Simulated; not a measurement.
**C2HFTe: short molecular-dynamics run, by script**

How does C2HFTe move over a short run? Aim: a short molecular-dynamics run, for C2HFTe, run from a script. SMILES: FC#C[TeH].

All numbers are computed with an electronic-structure code through its Python package. Level of theory: PBE/def2-SVP.

## Step 1: Starting point

Bond lengths: F1–C2 1.395 Å, C2–C3 1.236 Å, C3–Te4 2.008 Å, Te4–H5 1.689 Å. Angles: F1–C2–C3 178.7°, C2–C3–Te4 177.6°, C3–Te4–H5 93.6°.

The script holds or builds the structure itself.

## Step 2: The code

md_c2hfte.py reads:

```python
'''Molecular dynamics of one C2HFTe molecule.'''

import dft as az
import numpy as np

GEOMETRY = '''
F     1.89640   -1.34780    1.38430
C     0.82450   -0.80580    0.67490
C    -0.12700   -0.34920    0.03170
Te   -1.62000    0.44520   -1.05140
H    -0.92410    1.98400   -1.08100
'''

molecule = az.Crystal.molecule()
for line in GEOMETRY.strip().splitlines():
    symbol, *xyz = line.split()
    molecule = molecule.atom(symbol, [float(v) for v in xyz])

calculation = molecule.calculation()
calculation = calculation.basis(gaussian='def2-SVP')
calculation = calculation.functional('pbe')
symbols = [site.symbol for site in molecule.cartesian_sites]
start = np.array([site.position_ang for site in molecule.cartesian_sites], dtype=float)
summary = calculation.relax(force_tolerance=0.02).run(threads=1, backend='cpu').report
end = np.array(summary['positions_ang'])
minimum = az.Crystal.molecule()
for symbol, place in zip(symbols, end):
    minimum = minimum.atom(symbol, place.tolist())

# dynamics from the relaxed geometry
calculation = minimum.calculation()
calculation = calculation.basis(gaussian='def2-SVP')
calculation = calculation.functional('pbe').md('nve', timestep=1.0, steps=30, temperature=800, initial_velocities='maxwell_boltzmann', seed=57)
frames = []
outcome = calculation.session().plan().execute(on_event=lambda e: frames.append(e['data']) if e['event'] == 'md_step' else None)
print('t (fs)   E_pot (eV)      E_kin (eV)   T (K)   d(0-1) (A)')
for f in frames[::1]:
    xyz = np.array(f['positions_ang'])
    print(f'{f["time_fs"]:6.2f} {f["lagrangian_ev"]:14.5f} {f["e_kin_ev"]:10.5f} {f["temperature_k"]:8.1f} {np.linalg.norm(xyz[0] - xyz[1]):9.4f}')
kept = np.array([f['conserved_ev'] for f in frames])
print(f'conserved energy moves by at most {1000 * np.ptp(kept):.3f} meV')
```

## Step 3: What the engine is handed

The package turns the script's settings into the engine's input (first run):

```yaml
crystal:
  periodic: [false, false, false]
  atoms:
    - { symbol: F, position_ang: [1.8964, -1.3478, 1.3843] }
    - { symbol: C, position_ang: [0.8245, -0.8058, 0.6749] }
    - { symbol: C, position_ang: [-0.127, -0.3492, 0.0317] }
    - { symbol: Te, position_ang: [-1.62, 0.4452, -1.0514] }
    - { symbol: H, position_ang: [-0.9241, 1.984, -1.081] }
basis:
  gaussian:
    orbitals: def2-SVP
hamiltonian:
  xc: pbe
relax:
  f_tol: 0.02
```

## Step 4: Running it

Launch:

```sh
$ python md_c2hfte.py
```

The log of the run:

```text
t (fs)   E_pot (eV)      E_kin (eV)   T (K)   d(0-1) (A)
  0.00   -12087.93963    0.31022    800.0    1.2840
  1.00   -12087.92949    0.30049    774.9    1.2731
  2.00   -12087.90512    0.27699    714.3    1.2640
  3.00   -12087.87980    0.25243    651.0    1.2581
  4.00   -12087.86513    0.23793    613.6    1.2561
  5.00   -12087.86376    0.23606    608.7    1.2583
  6.00   -12087.86798    0.23945    617.5    1.2643
  7.00   -12087.86525    0.23617    609.0    1.2729
  8.00   -12087.84735    0.21844    563.3    1.2828
  9.00   -12087.81710    0.18902    487.4    1.2924
 10.00   -12087.78713    0.15991    412.4    1.3004
 11.00   -12087.77050    0.14350    370.1    1.3058
 12.00   -12087.77049    0.14292    368.6    1.3083
 13.00   -12087.77850    0.15007    387.0    1.3081
 14.00   -12087.78151    0.15262    393.6    1.3062
 15.00   -12087.77188    0.14314    369.1    1.3035
 16.00   -12087.75151    0.12338    318.2    1.3010
 17.00   -12087.72931    0.10181    262.6    1.2996
 18.00   -12087.71508    0.08793    226.8    1.3000
 19.00   -12087.71426    0.08702    224.4    1.3024
 20.00   -12087.72548    0.09778    252.2    1.3066
 21.00   -12087.74154    0.11323    292.0    1.3121
 22.00   -12087.75302    0.12426    320.4    1.3182
 23.00   -12087.75318    0.12441    320.8    1.3238
 24.00   -12087.74213    0.11383    293.5    1.3279
 25.00   -12087.72736    0.09976    257.3    1.3295
 26.00   -12087.71954    0.09236    238.2    1.3280
 27.00   -12087.72509    0.09772    252.0    1.3231
 28.00   -12087.74109    0.11303    291.5    1.3150
 29.00   -12087.75696    0.12819    330.6    1.3046
 30.00   -12087.76181    0.13279    342.4    1.2931
conserved energy moves by at most 2.408 meV
```

Wall time 72 s (1 thread of Arm Neoverse V1, shared host); peak memory 0.21 GiB.

## Step 5: Inputs of later runs

The engine's inputs for the other runs:

Run 2, against run 1:

```diff
@@ -4,5 +4,5 @@
-    - { symbol: F, position_ang: [1.8964, -1.3478, 1.3843] }
-    - { symbol: C, position_ang: [0.8245, -0.8058, 0.6749] }
-    - { symbol: C, position_ang: [-0.127, -0.3492, 0.0317] }
-    - { symbol: Te, position_ang: [-1.62, 0.4452, -1.0514] }
-    - { symbol: H, position_ang: [-0.9241, 1.984, -1.081] }
+    - { symbol: F, position_ang: [1.809525111140569, -1.3753801563854209, 1.3642938514050598] }
+    - { symbol: C, position_ang: [0.8628738896545871, -0.8299948865408381, 0.6896311462379006] }
+    - { symbol: C, position_ang: [-0.02996258967915791, -0.2907690722843402, 0.04629852282597795] }
+    - { symbol: Te, position_ang: [-1.612483117385818, 0.43070779608214027, -1.0288900019506777] }
+    - { symbol: H, position_ang: [-0.9801532937301801, 1.9918363191284587, -1.1128335185182603] }
@@ -14,2 +14,7 @@
-relax:
-  f_tol: 0.02
+md:
+  timestep: 1.0
+  n_steps: 30
+  ensemble: nve
+  temperature: 800.0
+  initial_velocities: maxwell_boltzmann
+  seed: 57
```

Lines on the test bed's own set-up are left out of the output.

## Step 6: The engine's runs

From the records of these 2 runs:

```csv
run,kind of run,energy from run 1 (eV),SCF cycles in all,CPU time (s)
1,relaxation,0.0000,82,17
2,dynamics,0.1778,264,54
```

## Step 7: How the relaxation of run 1 went

Step by step:

```
step  energy from step 1 (eV)  largest force component (eV/Å)
   1                   0.0000                          3.2510
   2                  -0.2361                          1.5806
   3                  -0.2804                          0.6314
   4                  -0.2872                          0.0905
   5                  -0.2880                          0.0905
   6                  -0.2895                          0.0486
   7                  -0.2899                          0.0533
   8                  -0.2900                          0.0096
```

Step 1 is the start.

Before: Bond lengths: F1–C2 1.395 Å, C2–C3 1.236 Å, C3–Te4 2.008 Å, Te4–H5 1.689 Å. Angles: F1–C2–C3 178.7°, C2–C3–Te4 177.6°, C3–Te4–H5 93.6°.

After: Bond lengths: F1–C2 1.284 Å, C2–C3 1.225 Å, C3–Te4 2.045 Å, Te4–H5 1.686 Å. Angles: F1–C2–C3 179.0°, C2–C3–Te4 174.4°, C3–Te4–H5 93.6°.

## Step 8: The trajectory

One row in 2:

```csv
time (fs),T (K),change of potential energy (meV/atom),change of conserved energy (meV/atom),mean square move (Å²)
0.0,800,0.0,0.00,0.0000
2.0,714,6.9,0.26,0.0013
4.0,614,14.9,0.44,0.0050
6.0,617,14.3,0.18,0.0101
8.0,563,18.5,0.10,0.0157
10.0,412,30.5,0.44,0.0209
12.0,369,33.8,0.37,0.0249
14.0,394,31.6,0.10,0.0272
16.0,318,37.6,0.25,0.0279
18.0,227,44.9,0.45,0.0271
20.0,252,42.8,0.34,0.0254
22.0,320,37.3,0.13,0.0236
24.0,294,39.5,0.22,0.0224
26.0,238,44.0,0.45,0.0221
28.0,291,39.7,0.27,0.0229
30.0,342,35.6,0.08,0.0244
```

Positions (Å) and forces (eV/Å) at 30.0 fs:

```xyz
5

F     1.912   -1.397    1.297   -0.297    0.259    0.268
C     0.844   -0.795    0.885   -0.320   -0.179   -0.934
C    -0.087   -0.410    0.162   -0.227    0.656   -0.243
Te   -1.621    0.442   -1.047    0.644   -0.676    0.778
H    -0.924    1.960   -1.289    0.200   -0.060    0.131
```

## Step 9: Results

| quantity | value |
| --- | --- |
| runs compared | 2 |
| moves of the relaxation of run 1 | 7 |
| energy gained in run 1 | 0.290 eV |
| last largest force component of run 1 | 0.0096 eV/Å |
| length of the run | 30 steps, 30 fs |
| mean temperature, second half | 287 K |
| farthest move | 0.31 Å |
| largest change of the conserved energy | 0.48 meV/atom |

What this shows: Run 1: After 7 moves the largest shift is 0.114 Å, of atom 3 (C). The temperature swings between 224 and 800 K, with a mean of 287 K in the second half; from a start near a minimum about half of the kinetic energy passes into potential energy. The conserved energy stays within 0.48 meV/atom, so the time step holds. A run of 30 fs is far too short for averages. What to keep in mind:
- The trajectory is only some femtoseconds long, and gives no averages; where the script doesn't relax first, it starts from a rough generated geometry.
- def2 sets replace the cores of elements past krypton by effective core potentials.
- The temperature counts the internal degrees of freedom alone.
- With hydrogen a step over 0.5 fs is long.
